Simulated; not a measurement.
# Ru: a trial structure relaxed

Where does this trial cell of Ru go when cell and atoms are let free?

Method: DFT PBE, scalar-relativistic, plane waves, PAW.

### Step 1. The system as given

It takes space group Fd-3m (No. 227, cubic). The conventional cell has a = 8.406 Å, b = 8.406 Å, c = 8.406 Å, α = 90.00°, β = 90.00°, γ = 90.00°. Ru (site symmetry -3m) is surrounded by 6 Ru at 2.97 Å. Ru (site symmetry -43m) is surrounded by 16 Ru at 3.48 to 3.64 Å.

As a file:

```xyz
6
Lattice="0.0000 4.2031 4.2031 4.2031 0.0000 4.2031 4.2031 4.2031 0.0000" Properties=species:S:1:pos:R:3 pbc="T T T"
Ru    5.2538    5.2538    5.2538
Ru    3.1523    3.1523    5.2538
Ru    3.1523    5.2538    3.1523
Ru    5.2538    3.1523    3.1523
Ru    0.0000    0.0000    0.0000
Ru    2.1015    2.1015    2.1015
```

The cell is invented: random cell by space group and Wyckoff sites (Fd-3m, No. 227). Lengths come from tabulated atomic sizes and are only a guess.

### Step 2. Probe: one point on a coarse mesh

The input, input.yaml:

```yaml
crystal:
  lattice:
    - [0.0, 4.20305362, 4.20305362]
    - [4.20305362, 0.0, 4.20305362]
    - [4.20305362, 4.20305362, 0.0]
  atoms:
    - { symbol: Ru, position: [0.625, 0.625, 0.625] }
    - { symbol: Ru, position: [0.625, 0.625, 0.125] }
    - { symbol: Ru, position: [0.625, 0.125, 0.625] }
    - { symbol: Ru, position: [0.125, 0.625, 0.625] }
    - { symbol: Ru, position: [0.0, 0.0, 0.0] }
    - { symbol: Ru, position: [0.25, 0.25, 0.25] }
basis:
  ecutwfc: 420
kpoints:
  mp_grid: { grid: [4, 4, 4] }
hamiltonian:
  xc: pbe
scf:
  occupations: { method: gaussian, width: 0.1 }
  lower_state_search: "off"
output:
  forces: true
  stress: true
  eigenvalues: true
```

Launch:

```
dft run input.yaml --threads 1 --pin off --max-ram 2560MiB --backend cpu --events-out ev --progress --plain --runs-dir out
```

Log, cut to the lines that bear on the results:

```text
Warning: RAYON_NUM_THREADS=1 ignored (pool sized by the plan → 1); use --threads N
[...]
Pseudopotentials: kind: paw
Pseudopotential: Ru, paw, valence charge 16, recommended cutoff 420 eV (normal), Ru.paw
Functional definition: PBE
[...]
Crystal: 6 atoms, lattice volume = 148.499 Å³
Basis set: ecut = 420 eV, 2891 PW (Γ), exchange–correlation on 80×80×80 points (8 copies of the dense FFT grid, shifted against one another)
Bands: 58, of which v1, the nominal top of the filled ones, is band 48 counted from 1 (47 counted from 0)
Symmetry: 48 space group operations
Space group: Fd-3m (ITA 227), of the structure as read, at distance tolerance 5.3e-5 Å
k-points: 8 of 64
[...]
SCF converged after 8 iterations
Free energy (F): -35256.294125 eV
[...]
E sigma→0 (E₀):  -35256.226246 eV
Entropy (-TS):   -0.135759 eV (-22.626 meV/atom)
Fermi energy:    10.550663 eV
[...]
--- Forces (eV/Å), atoms counted from 1 ---
  atom   1  Ru     0.00000000    -0.00000000     0.00000000
  atom   2  Ru     0.00000000    -0.00000000    -0.00000000
  atom   3  Ru     0.00000000     0.00000000     0.00000000
  atom   4  Ru     0.00000000     0.00000000    -0.00000000
  atom   5  Ru    -0.00000000     0.00000000    -0.00000000
  atom   6  Ru    -0.00000000    -0.00000000    -0.00000000
[...]
--- Stress (GPa, compression-positive) ---
      -37.182375      -0.000000      -0.000000
       -0.000000     -37.182375      -0.000000
        0.000000       0.000000     -37.182375
  P = ⅓ Tr σ = -37.1824 GPa (-371.824 kbar)
--- Band table (eV; the first three rows and the last of 8) ---
[...]
```

Run time: 7.1 s. Hardware: 1 thread of Arm Neoverse N1, shared host; peak memory 0.38 GiB.

From the probe: pressure -37.2 GPa, largest force 0.00 eV/Å, gap on this mesh none (metal). A cheap, loose relaxation comes first.

(Continued in part 2 of 4.)
